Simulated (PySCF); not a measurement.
**TiOF2 (SMILES [O]=[Ti]([F])[F]) at PBE/cc-pVDZ**

Aim: the vertical ionisation energy of TiOF2 at PBE/cc-pVDZ, from 2 runs. The job is set up through a Python script.

The calculation is run with PySCF 2.14.0.

6 further runs of the same task are left out: 2 that didn't finish, 4 set aside as unsound or not needed.

## Step 1: Starting point

The species is TiOF2 (4 atoms), meant as a singlet with charge 0. As SMILES, `[O]=[Ti]([F])[F]`. Geometry: a GFN2-xTB relaxation, a rough one for these elements and not checked as a minimum.

Bond lengths: O1–Ti2 1.596 Å, Ti2–F3 1.722 Å, Ti2–F4 1.721 Å. Angles: O1–Ti2–F3 111.7°, O1–Ti2–F4 111.8°, F3–Ti2–F4 113.6°.

## Step 2: A single-point energy at PBE/cc-pVDZ

File job.py:

```python
from pyscf import gto, dft

mol = gto.M(
    atom='O 0.126060 0.507440 1.465250; Ti -0.303530 -0.166110 0.083020; F 0.833410 -1.354510 -0.428040; F -0.655940 1.013190 -1.120230',
    basis='cc-pvdz',
    verbose=3,
    max_memory=1860,
)

calc0 = dft.RKS(mol)
calc0.xc = 'pbe'
calc0.grids.level = 5
calc0.conv_tol = 1e-10
calc0.kernel()
if not calc0.converged:
    calc0 = calc0.newton().run(calc0.mo_coeff, calc0.mo_occ)

e_tot = calc0.e_tot
print('E(%s) = %.9f' % ('PBE', e_tot))
```

Run with:

```sh
$ OMP_NUM_THREADS=1 python job.py
```

Output:

```text
converged SCF energy = -1124.12935684144
E(PBE) = -1124.129356841
```

Run time: 11 s. Hardware: 1 thread of AMD EPYC 9R45 (Zen 5), shared host; peak memory 0.42 GiB.

## Step 3: The doublet cation at the same level

File calc.py:

```python
from pyscf import gto, dft

mol = gto.M(
    atom='''
O    0.126060   0.507440   1.465250
Ti  -0.303530  -0.166110   0.083020
F    0.833410  -1.354510  -0.428040
F   -0.655940   1.013190  -1.120230
''',
    verbose=4,
    spin=1,
    charge=1,
    basis='cc-pvdz',
    max_memory=1860,
)

calc0 = dft.UKS(mol)
calc0.xc = 'pbe'
calc0.grids.level = 5
calc0.conv_tol = 1e-10
calc0.kernel()
if not calc0.converged:
    calc0 = calc0.newton().run(calc0.mo_coeff, calc0.mo_occ)

energy = calc0.e_tot
print('Final energy', energy)
```

Run with:

```sh
$ OMP_NUM_THREADS=1 python calc.py
```

Output:

```text
PySCF version 2.14.0

[INPUT] num. atoms = 4
[INPUT] num. electrons = 47
[INPUT] charge = 1
[INPUT] spin (= nelec alpha-beta = 2S) = 1
[INPUT] symmetry False subgroup None
[INPUT] Mole.unit = angstrom
[INPUT] Symbol           X                Y                Z      unit          X                Y                Z       unit  Magmom
[INPUT]  1 O      0.126060000000   0.507440000000   1.465250000000 AA    0.238218875263   0.958922624649   2.768921204019 Bohr   0.0
[INPUT]  2 Ti    -0.303530000000  -0.166110000000   0.083020000000 AA   -0.573588570589  -0.313902406552   0.156885062861 Bohr   0.0
[INPUT]  3 F      0.833410000000  -1.354510000000  -0.428040000000 AA    1.574916649474  -2.559652932985  -0.808878370359 Bohr   0.0
[INPUT]  4 F     -0.655940000000   1.013190000000  -1.120230000000 AA   -1.239546954147   1.914651612148  -2.116927896522 Bohr   0.0

[... 109 lines left out ...]
converged SCF energy = -1123.69899594501  <S^2> = 0.75686559  2S+1 = 2.0068538
Final energy -1123.6989959450107
```

Wall time 16 s (1 thread of AMD EPYC 9R45 (Zen 5), shared host); peak memory 0.44 GiB.

## Step 4: What came out

At PBE/cc-pVDZ:

| quantity | value |
| --- | --- |
| singlet TiOF2: total energy | -1124.12936 Eh |
| singlet TiOF2: dipole moment | 3.77 D |
| singlet TiOF2: HOMO energy | -7.66 eV |
| singlet TiOF2: LUMO energy | -4.06 eV |
| singlet TiOF2: HOMO–LUMO gap | 3.59 eV |
| doublet cation: total energy | -1123.69900 Eh |
| doublet cation: HOMO energy (highest over α and β) | -16.37 eV |
| doublet cation: LUMO energy (lowest over α and β) | -15.69 eV |
| doublet cation: ⟨S²⟩ | 0.757 |
| vertical ionisation energy (to the doublet cation) | 11.711 eV |

In words: Removing an electron at fixed nuclei costs 11.71 eV (270 kcal/mol). −ε(HOMO) before ionisation, 7.66 eV, is 4.05 eV below this ionisation energy.
